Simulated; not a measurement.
# Ti2C: properties of a relaxed candidate, part 2 of 3

This session takes a relaxed cell of Ti2C and sets out to compute bands, density of states and charges, tighten the relaxation, compute its phonons and get its elastic tensor.

DFT PBE+D3(BJ), scalar-relativistic, plane waves, PAW.

## 6. Phonons at the zone centre

Input file input.yaml:

```yaml
crystal:
  lattice:
    - [3.0257019252, 0.0, 0.0]
    - [-1.5128509626, 2.6203347315, 0.0]
    - [0.0, 0.0, 4.847141738]
  atoms:
    - { symbol: Ti, position: [0.3333333333, 0.6666666667, 0.7592545466] }
    - { symbol: Ti, position: [0.6666666667, 0.3333333333, 0.2407454534] }
    - { symbol: C, position: [0.0, 0.0, 0.0] }
basis:
  ecutwfc: 420
kpoints:
  mp_grid: { grid: [18, 18, 10] }
hamiltonian:
  xc: pbe
  dispersion: d3bj
scf:
  occupations: { method: fermi_dirac, width: 0.15 }
output:
  eigenvalues: true
phonons:
  method: dfpt
  eigenvectors: true
```

Run with:

```console
$ dft run input.yaml --threads 1 --pin off --max-ram 2048MiB --backend cpu --events-out ev --progress --plain --runs-dir out
```

What it wrote:

```text
Warning: RAYON_NUM_THREADS=1 ignored (pool sized by the plan → 1); use --threads N
band count auto-derived: 19 (N_el = 28.0; filled up to band 14; 18 by the electrons, moments and atoms)
Engine: dft, aarch64-unknown-linux-gnu
Pseudopotentials: kind: paw
Pseudopotential: Ti, paw, valence charge 12, recommended cutoff 420 eV (normal), Ti.paw
Pseudopotential: C, paw, valence charge 4, recommended cutoff 420 eV (normal), C.paw
Functional definition: PBE
  parameter kappa = 0.804
  parameter beta = 0.06672455060314922
  exchange = pbe_x(kappa = kappa, mu = beta*pi^2/3)
  correlation = pbe_c(beta = beta)
Crystal: 3 atoms, lattice volume = 38.430 Å³
Basis set: ecut = 420 eV, 725 PW (Γ), exchange–correlation on 48×48×72 points (8 copies of the dense FFT grid, shifted against one another)
Bands: 19, of which v1, the nominal top of the filled ones, is band 14 counted from 1 (13 counted from 0)
Symmetry: 12 space group operations
k-points: 866 of 3240 (irreducible under 2 space group operations, time reversal used)
Non-local potential: Ti, projectors of the file, l = 0: 3, l = 1: 2, l = 2: 3, l = 3: 1
Non-local potential: C, projectors of the file, l = 0: 2, l = 1: 2, l = 2: 1
PAW form: soft (Blöchl's): semilocal exchange-correlation on the pseudo side does not see the compensation charge
PAW one-centre angular grid: Ti, 590 points (default); XC on 64 Gauss nodes
PAW one-centre angular grid: C, 110 points (default); XC on 64 Gauss nodes
Initial density: superposition of atomic densities (neutral atoms: chi_scale 0, normalization atom), corrected by the library's trained network
Initial wavefunctions: pseudopotential atomic-orbital guess
Functional: x = pbe(κ = 0.804, μ = 0.2195149727645171), c = pbe(β = 0.06672455060314922)
SCF iter   1: F=—  HF=-5253.621668 eV  |F-HF|=—  |Δ(HF+E_count)|=         —  Δρ=4.59e-3  dr2=8.83e-3  ethr=1.77e-3  ⟨swp⟩=3.9  Hψ=68633  notcnv=0
preconditioner: auto → none  [metal: Δε(μ)=0.004 eV  Ē_g=5.737 eV  σ=0.150 eV  W_gap=0.01  n_scr=8 (ndim 8)  ℏωp=20.7 eV  f_vac=0.000  D(μ)=2.40/eV (n_scr^D=22)  sad-step TF]
SCF iter   2: F=—  HF=-5253.620605 eV  |F-HF|=—  |Δ(HF+E_count)|=   1.06e-3  Δρ=2.55e-3  dr2=3.01e-3  ethr=3.15e-5  ⟨swp⟩=1.0  Hψ=23398  notcnv=0
SCF iter   3: F=—  HF=-5253.620357 eV  |F-HF|=—  |Δ(HF+E_count)|=   2.48e-4  Δρ=2.02e-4  dr2=4.07e-5  ethr=1.07e-5  ⟨swp⟩=2.0  Hψ=21129  notcnv=0
SCF iter   4: F=—  HF=-5253.620357 eV  |F-HF|=—  |Δ(HF+E_count)|=   2.68e-7  Δρ=1.58e-4  dr2=3.16e-5  ethr=1.45e-7  ⟨swp⟩=2.0  Hψ=26478  notcnv=0
SCF iter   5: F=—  HF=-5253.620350 eV  |F-HF|=—  |Δ(HF+E_count)|=   7.50e-6  Δρ=2.79e-5  dr2=7.58e-7  ethr=1.13e-7  ⟨swp⟩=2.0  Hψ=20925  notcnv=0
SCF iter   6: F=—  HF=-5253.620348 eV  |F-HF|=—  |Δ(HF+E_count)|=   1.39e-6  Δρ=6.35e-6  dr2=1.36e-8  ethr=2.71e-9  ⟨swp⟩=2.0  Hψ=21136  notcnv=0
SCF iter   7: F=—  HF=-5253.620348 eV  |F-HF|=—  |Δ(HF+E_count)|=  9.84e-10  Δρ=1.29e-6  dr2=4.65e-10  ethr=4.86e-11  ⟨swp⟩=2.3  Hψ=26196  notcnv=0
SCF iter   8: F=-5253.620348 eV  HF=-5253.620348 eV  |F-HF|=2.73e-12  |Δ(HF+E_count)|=  2.00e-11  Δρ=1.92e-7  dr2=7.77e-12  ethr=1.00e-12  ⟨swp⟩=3.8  Hψ=71740  notcnv=0
SCF 1 converged in 8 iterations: F = -5253.620348 eV  dr2 = 7.77e-12
DFPT response loops at Γ: preconditioner auto → Kerker (q_TF=auto, 2.588 Å⁻¹) (partly filled bands, converged f_vac=0.000); β = 1.00, the filter's whole step (`scf.mixing.beta` (0.50) is not read by the response loops under this deck's `scf.mixing.preconditioner`; to damp them name `kerker` or `kerker_dos`, under which they read `scf.mixing.beta`, and type it under 1.00, their step now; both keys bind the ground state too); Broyden in place of MSR1
the response loops of the zone centre start from zero, take more passes and end by a threshold: the memory limit or budget leaves too little room for the subspace of the ground state's own states beside the solves, or none could be made (phonons.method)
```

It took 8.2 min on 1 thread of Arm Neoverse V2, shared host.

It was stopped at the time limit.

(Continued in part 3 of 3.)
